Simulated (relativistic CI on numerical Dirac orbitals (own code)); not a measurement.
# Cn²⁺: one ion under different settings

How much do the settings matter for Cn²⁺? One ion, several inputs.

Method: Dirac-Coulomb-Breit CI, KLI orbitals optimised for each configuration, model QED (radiative potential, 1s self-energy scaled to tabulated hydrogen-like ionisation energies), numerical settings as typed. Code: relativistic CI on numerical Dirac orbitals (own code) version 3.

## (1) The system

| Item | Value |
| --- | --- |
| ion | Cn²⁺ (Cn III) |
| nuclear charge | 112 |
| electrons | 110 |
| isotope | A = 285 |

## (2) Usual settings

Settings of the run:

```ini
atom Cn  Z=112  charge=2  electrons=110
nucleus A=285  rms_radius_fm=6.0716
hamiltonian dirac-coulomb  breit=on  qed=on  c_scale=1
orbitals kli  potential=per-configuration
slater_scale 1
correlation none
mixing on
grid step=0.0125 r_max=107.9
scf mixing=0.4 start=green max_iterations=150 tolerance=2e-08 node_fill=0.05
configurations
  [Rn] 5f14 6d9 7s
  [Rn] 5f14 6d10
  [Rn] 5f14 6d8 7s2
  [Rn] 5f14 6d9 7p
  [Rn] 5f14 6d7 7s2 7p
end
```

Run with:

```console
$ python run_levels.py task.json out
```

The settings of every run stand in task.json; they run in order.

Results of the run (chosen fields of its result record, rounded):

```text
status: converged
levels [i, E_cm, J2, conf, term, w_term, w_jj]:
  - [0, 0, 6, "6d9 7s", "3D", 0.9999, 0.9999]
  - [1, 509.72789, 4, "6d9 7s", "1D", 0.3314, 0.5522]
  - [2, 1281.6321, 8, "6d8 7s2", "3F", 0.9233, 0.9669]
  - [3, 3978.7258, 0, "6d10", "1S", 0.8002, 0.8002]
  - [4, 12097.72, 4, "6d9 7s", "3D", 0.5239, 0.4417]
  - [5, 23774.731, 6, "6d8 7s2", "3F", 0.9999, 0.9999]
  - [6, 24476.93, 2, "6d9 7s", "3D", 0.9997, 0.9997]
  - [7, 29016.071, 4, "6d8 7s2", "3P", 0.5374, 0.5029]
  - [8, 29025.058, 0, "6d8 7s2", "3P", 0.6548, 0.7044]
  - [9, 35191.857, 4, "6d8 7s2", "3F", 0.4916, 0.3994]
  - [10, 36328.155, 2, "6d8 7s2", "3P", 0.9997, 0.9997]
  - [11, 38578.771, 8, "6d8 7s2", "1G", 0.9233, 0.9669]
  - [12, 56673.646, 4, "6d8 7s2", "1D", 0.4574, 0.813]
  - [13, 57953.21, 8, "6d7 7s2 7p", "5D*", 0.3664, 0.9422]
  - "... 16 more rows left out ..."
total_energy [Ha]: -47190.316748
n_levels_all: 136
overlap: 3.16244e-11
scf_iterations: [14, 13, 16, 13, 12]
orbital_energies [Ha]: {"1s": -7024.67, "2s": -1427.06, "2p1/2": -1391.47, "2p3/2": -994.131, "3s": -382.7, "3p1/2": -364.95, "3p3/2": -268.999, "3d3/2": -240.89, "3d5/2": -224.493, "4s": -109.829, "4p1/2": -101.085, "4p3/2": -73.7386, "4d3/2": -60.0975, "4d5/2": -55.6724, "4f5/2": -37.8033, "4f7/2": -36.5039, "5s": -28.9079, "5p1/2": -24.9995, "5p3/2": -17.256, "5d3/2": -11.5494, "5d5/2": -10.4548, "5f5/2": -3.74547, "5f7/2": -3.51704, "6s": -5.92426, "6p1/2": -4.52175, "6p3/2": -2.91567, "6d3/2": -1.32915, "6d5/2": -1.20018, "7s": -1.21339}
configurations [conf, odd, states, E_av_Ha, breit_Ha, qed_Ha]:
  - ["6d9 7s", 0, 20, -47326.8979, 79.7, 56.94]
  - ["6d10", 0, 1, -47326.90511, 79.7, 56.94]
  - ["6d8 7s2", 0, 45, -47326.84025, 79.7, 56.94]
  - ["6d9 7p", 1, 60, -47326.46333, 79.7, 56.94]
  - ["6d7 7s2 7p", 1, 720, -47326.33752, 79.71, 56.94]
scf_steps of the first configuration [iteration, E_Ha, residual, outer_eigenvalue_Ha]:
  - [1, -47257.43036, 3.39, -2.138]
  - [2, -47319.02883, 1.53, -1.337]
  - [3, -47325.76263, 0.556, -1.158]
  - [4, -47326.77913, 0.208, -1.212]
  - [5, -47326.87787, 0.0355, -1.201]
  - [6, -47326.89617, 0.00973, -1.211]
  - [7, -47326.8972, 0.00281, -1.212]
  - [8, -47326.89783, 0.000213, -1.213]
  - [9, -47326.89794, 0.000218, -1.213]
  - [10, -47326.8979, 3.52e-06, -1.213]
  - [11, -47326.8979, 3.01e-06, -1.213]
  - [12, -47326.8979, 9.37e-08, -1.213]
  - [13, -47326.8979, 7.16e-08, -1.213]
  - [14, -47326.8979, 2.73e-09, -1.213]
```


## (3) End of the grid 161.85, nuclear radius 6.6787

Settings of the run:

```ini
atom Cn  Z=112  charge=2  electrons=110
nucleus A=285  rms_radius_fm=6.6787
hamiltonian dirac-coulomb  breit=on  qed=on  c_scale=1
orbitals kli  potential=per-configuration
slater_scale 1
correlation none
mixing on
grid step=0.0125 r_max=161.85
scf mixing=0.4 start=green max_iterations=150 tolerance=2e-08 node_fill=0.05
configurations
  [Rn] 5f14 6d9 7s
  [Rn] 5f14 6d10
  [Rn] 5f14 6d8 7s2
  [Rn] 5f14 6d9 7p
  [Rn] 5f14 6d7 7s2 7p
end
```

Result record:

```text
status: converged
levels [i, E_cm, J2, conf, term, w_term]:
  - [0, 0, 6, "6d9 7s", "3D", 0.9999]
  - [1, 647.63902, 4, "6d9 7s", "1D", 0.3356]
  - [2, 1582.7373, 8, "6d8 7s2", "3F", 0.9233]
  - [3, 3815.35, 0, "6d10", "1S", 0.8072]
  - [4, 12233.729, 4, "6d9 7s", "3D", 0.518]
  - [5, 24090.418, 6, "6d8 7s2", "3F", 0.9999]
  - [6, 24490.276, 2, "6d9 7s", "3D", 0.9997]
  - [7, 29207.704, 4, "6d8 7s2", "3P", 0.5301]
  - "... 22 more rows left out ..."
total_energy [Ha]: -47171.901184
n_levels_all: 136
overlap: 3.16547e-11
scf_iterations: [15, 13, 16, 13, 12]
orbital_energies [Ha]: {"1s": -7017.97, "2s": -1425.64, "2p1/2": -1391.22, "2p3/2": -994.174, "3s": -382.352, "3p1/2": -364.883, "3p3/2": -269.012, "3d3/2": -240.903, "3d5/2": -224.504, "4s": -109.728, "4p1/2": -101.066, "4p3/2": -73.7434, "4d3/2": -60.1018, "4d5/2": -55.6764, "4f5/2": -37.8066, "4f7/2": -36.5071, "5s": -28.8782, "5p1/2": -24.9943, "5p3/2": -17.2576, "5d3/2": -11.5507, "5d5/2": -10.456, "5f5/2": -3.74625, "5f7/2": -3.51779, "6s": -5.91709, "6p1/2": -4.52072, "6p3/2": -2.91608, "6d3/2": -1.32941, "6d5/2": -1.20041, "7s": -1.21238}
configurations [conf, odd, states, E_av_Ha, breit_Ha, qed_Ha]:
  - ["6d9 7s", 0, 20, -47308.13044, 79.61, 56.68]
  - ["6d10", 0, 1, -47308.13904, 79.61, 56.68]
  - ["6d8 7s2", 0, 45, -47308.07132, 79.61, 56.68]
  - ["6d9 7p", 1, 60, -47307.69711, 79.61, 56.68]
  - ["6d7 7s2 7p", 1, 720, -47307.56829, 79.61, 56.68]
scf_steps of the first configuration [iteration, E_Ha, residual, outer_eigenvalue_Ha]:
  - [1, -47238.74265, 3.39, -2.135]
  - [2, -47300.27533, 1.53, -1.336]
  - [3, -47306.99767, 0.555, -1.157]
  - [4, -47308.01049, 0.21, -1.211]
  - [5, -47308.12484, 0.0388, -1.193]
  - [6, -47308.12415, 0.0212, -1.189]
  - [7, -47308.12858, 0.0119, -1.198]
  - [8, -47308.13078, 0.00334, -1.205]
  - [9, -47308.13051, 0.00254, -1.207]
  - [10, -47308.13043, 0.00167, -1.209]
  - [11, -47308.13043, 0.00119, -1.21]
  - [12, -47308.13044, 2.25e-06, -1.212]
  - [13, -47308.13044, 9.57e-07, -1.212]
  - [14, -47308.13044, 1.56e-07, -1.212]
  - [15, -47308.13044, 1.26e-08, -1.212]
```

Wall time 0.97 s (1 thread, shared host).

The changed nuclear radius is not that of the isotope named.

## (4) Nuclear radius 6.6787, grid step 0.006, speed-of-light factor 1.25

Settings of the run:

```ini
atom Cn  Z=112  charge=2  electrons=110
nucleus A=285  rms_radius_fm=6.6787
hamiltonian dirac-coulomb  breit=on  qed=on  c_scale=1.25
orbitals kli  potential=per-configuration
slater_scale 1
correlation none
mixing on
grid step=0.006 r_max=107.9
scf mixing=0.4 start=green max_iterations=150 tolerance=2e-08 node_fill=0.05
configurations
  [Rn] 5f14 6d9 7s
  [Rn] 5f14 6d10
  [Rn] 5f14 6d8 7s2
  [Rn] 5f14 6d9 7p
  [Rn] 5f14 6d7 7s2 7p
end
```

Result record:

```text
status: converged
levels [i, E_cm, J2, conf, term, w_term]:
  - [0, 0, 0, "6d10", "1S", 0.9934]
  - [1, 39472.182, 6, "6d9 7s", "3D", 1]
  - [2, 43572.46, 4, "6d9 7s", "3D", 0.6303]
  - [3, 56506.133, 2, "6d9 7s", "3D", 1]
  - [4, 60053.129, 4, "6d9 7s", "1D", 0.602]
  - [5, 90535.452, 8, "6d8 7s2", "3F", 0.9461]
  - [6, 92457.291, 4, "6d9 7p", "3P*", 0.7134]
  - [7, 95077.31, 6, "6d9 7p", "3F*", 0.5147]
  - "... 22 more rows left out ..."
total_energy [Ha]: -44257.177019
n_levels_all: 136
overlap: 5.56173e-12
scf_iterations: [13, 12, 12, 12, 12]
orbital_energies [Ha]: {"1s": -6328.46, "2s": -1221.44, "2p1/2": -1188.1, "2p3/2": -989.221, "3s": -329.049, "3p1/2": -312.762, "3p3/2": -265.104, "3d3/2": -238.089, "3d5/2": -227.775, "4s": -94.085, "4p1/2": -86.1586, "4p3/2": -72.5758, "4d3/2": -59.3626, "4d5/2": -56.5909, "4f5/2": -38.7998, "4f7/2": -37.9444, "5s": -24.2509, "5p1/2": -20.7603, "5p3/2": -16.936, "5d3/2": -11.3764, "5d5/2": -10.6883, "5f5/2": -3.93325, "5f7/2": -3.77917, "6s": -4.77514, "6p1/2": -3.57408, "6p3/2": -2.80824, "6d3/2": -1.24884, "6d5/2": -1.16543, "7s": -0.97049}
configurations [conf, odd, states, E_av_Ha, breit_Ha, qed_Ha]:
  - ["6d9 7s", 0, 20, -44339.38259, 45.58, 36.85]
  - ["6d10", 0, 1, -44339.59818, 45.58, 36.85]
  - ["6d8 7s2", 0, 45, -44339.10168, 45.58, 36.85]
  - ["6d9 7p", 1, 60, -44339.08495, 45.58, 36.85]
  - ["6d7 7s2 7p", 1, 720, -44338.49382, 45.58, 36.85]
scf_steps of the first configuration [iteration, E_Ha, residual, outer_eigenvalue_Ha]:
  - [1, -44299.71359, 2.42, -1.723]
  - [2, -44335.56804, 1, -1.138]
  - [3, -44338.8891, 0.375, -0.9878]
  - [4, -44339.37128, 0.103, -0.9909]
  - [5, -44339.38139, 0.0168, -0.9734]
  - [6, -44339.38119, 0.00653, -0.9695]
  - [7, -44339.38345, 0.00503, -0.9716]
  - [8, -44339.38265, 0.000437, -0.9707]
  - [9, -44339.3826, 5.94e-05, -0.9705]
  - [10, -44339.38259, 3e-06, -0.9705]
  - [11, -44339.38259, 5.62e-07, -0.9705]
  - [12, -44339.38259, 2.32e-08, -0.9705]
  - [13, -44339.38259, 2.76e-09, -0.9705]
```

Run time: 1.9 s. Hardware: 1 thread, shared host.

With a scaled speed of light this is not the real ion; the QED potentials keep the true α and change only through the orbitals.

## (5) Start potential previous

Settings of the run:

```ini
atom Cn  Z=112  charge=2  electrons=110
nucleus A=285  rms_radius_fm=6.0716
hamiltonian dirac-coulomb  breit=on  qed=on  c_scale=1
orbitals kli  potential=per-configuration
slater_scale 1
correlation none
mixing on
grid step=0.0125 r_max=107.9
scf mixing=0.4 start=previous max_iterations=150 tolerance=2e-08 node_fill=0.05
configurations
  [Rn] 5f14 6d9 7s
  [Rn] 5f14 6d10
  [Rn] 5f14 6d8 7s2
  [Rn] 5f14 6d9 7p
  [Rn] 5f14 6d7 7s2 7p
end
```

Result record:

```text
status: converged
levels [i, E_cm, J2, conf, term, w_term]:
  - [0, 0, 6, "6d9 7s", "3D", 0.9999]
  - [1, 509.72847, 4, "6d9 7s", "1D", 0.3314]
  - [2, 1281.6335, 8, "6d8 7s2", "3F", 0.9233]
  - [3, 3978.724, 0, "6d10", "1S", 0.8002]
  - [4, 12097.721, 4, "6d9 7s", "3D", 0.5239]
  - [5, 23774.733, 6, "6d8 7s2", "3F", 0.9999]
  - [6, 24476.93, 2, "6d9 7s", "3D", 0.9997]
  - [7, 29016.072, 4, "6d8 7s2", "3P", 0.5374]
  - "... 22 more rows left out ..."
total_energy [Ha]: -47190.316748
n_levels_all: 136
overlap: 3.16212e-11
scf_iterations: [12, 9, 14, 10, 10]
orbital_energies [Ha]: {"1s": -7024.67, "2s": -1427.06, "2p1/2": -1391.47, "2p3/2": -994.131, "3s": -382.7, "3p1/2": -364.95, "3p3/2": -268.999, "3d3/2": -240.89, "3d5/2": -224.493, "4s": -109.829, "4p1/2": -101.085, "4p3/2": -73.7386, "4d3/2": -60.0975, "4d5/2": -55.6724, "4f5/2": -37.8033, "4f7/2": -36.5039, "5s": -28.9079, "5p1/2": -24.9995, "5p3/2": -17.256, "5d3/2": -11.5494, "5d5/2": -10.4548, "5f5/2": -3.74547, "5f7/2": -3.51704, "6s": -5.92426, "6p1/2": -4.52175, "6p3/2": -2.91567, "6d3/2": -1.32915, "6d5/2": -1.20018, "7s": -1.21339}
configurations [conf, odd, states, E_av_Ha, breit_Ha, qed_Ha]:
  - ["6d9 7s", 0, 20, -47326.8979, 79.7, 56.94]
  - ["6d10", 0, 1, -47326.90511, 79.7, 56.94]
  - ["6d8 7s2", 0, 45, -47326.84025, 79.7, 56.94]
  - ["6d9 7p", 1, 60, -47326.46333, 79.7, 56.94]
  - ["6d7 7s2 7p", 1, 720, -47326.33752, 79.71, 56.94]
scf_steps of the first configuration [iteration, E_Ha, residual, outer_eigenvalue_Ha]:
  - [1, -47317.43901, 1.48, -0.873]
  - [2, -47324.84998, 0.802, -1.105]
  - [3, -47326.65602, 0.265, -1.178]
  - [4, -47326.87739, 0.0461, -1.212]
  - [5, -47326.89717, 0.00917, -1.215]
  - [6, -47326.89732, 0.00196, -1.213]
  - [7, -47326.89781, 0.000644, -1.213]
  - [8, -47326.89788, 0.000293, -1.213]
  - [9, -47326.8979, 1.37e-05, -1.213]
  - [10, -47326.8979, 2.28e-07, -1.213]
  - [11, -47326.8979, 9.23e-08, -1.213]
  - [12, -47326.8979, 3.24e-09, -1.213]
```

Run time: 0.82 s. Hardware: 1 thread, shared host.

(Continued in part 2 of 2.)
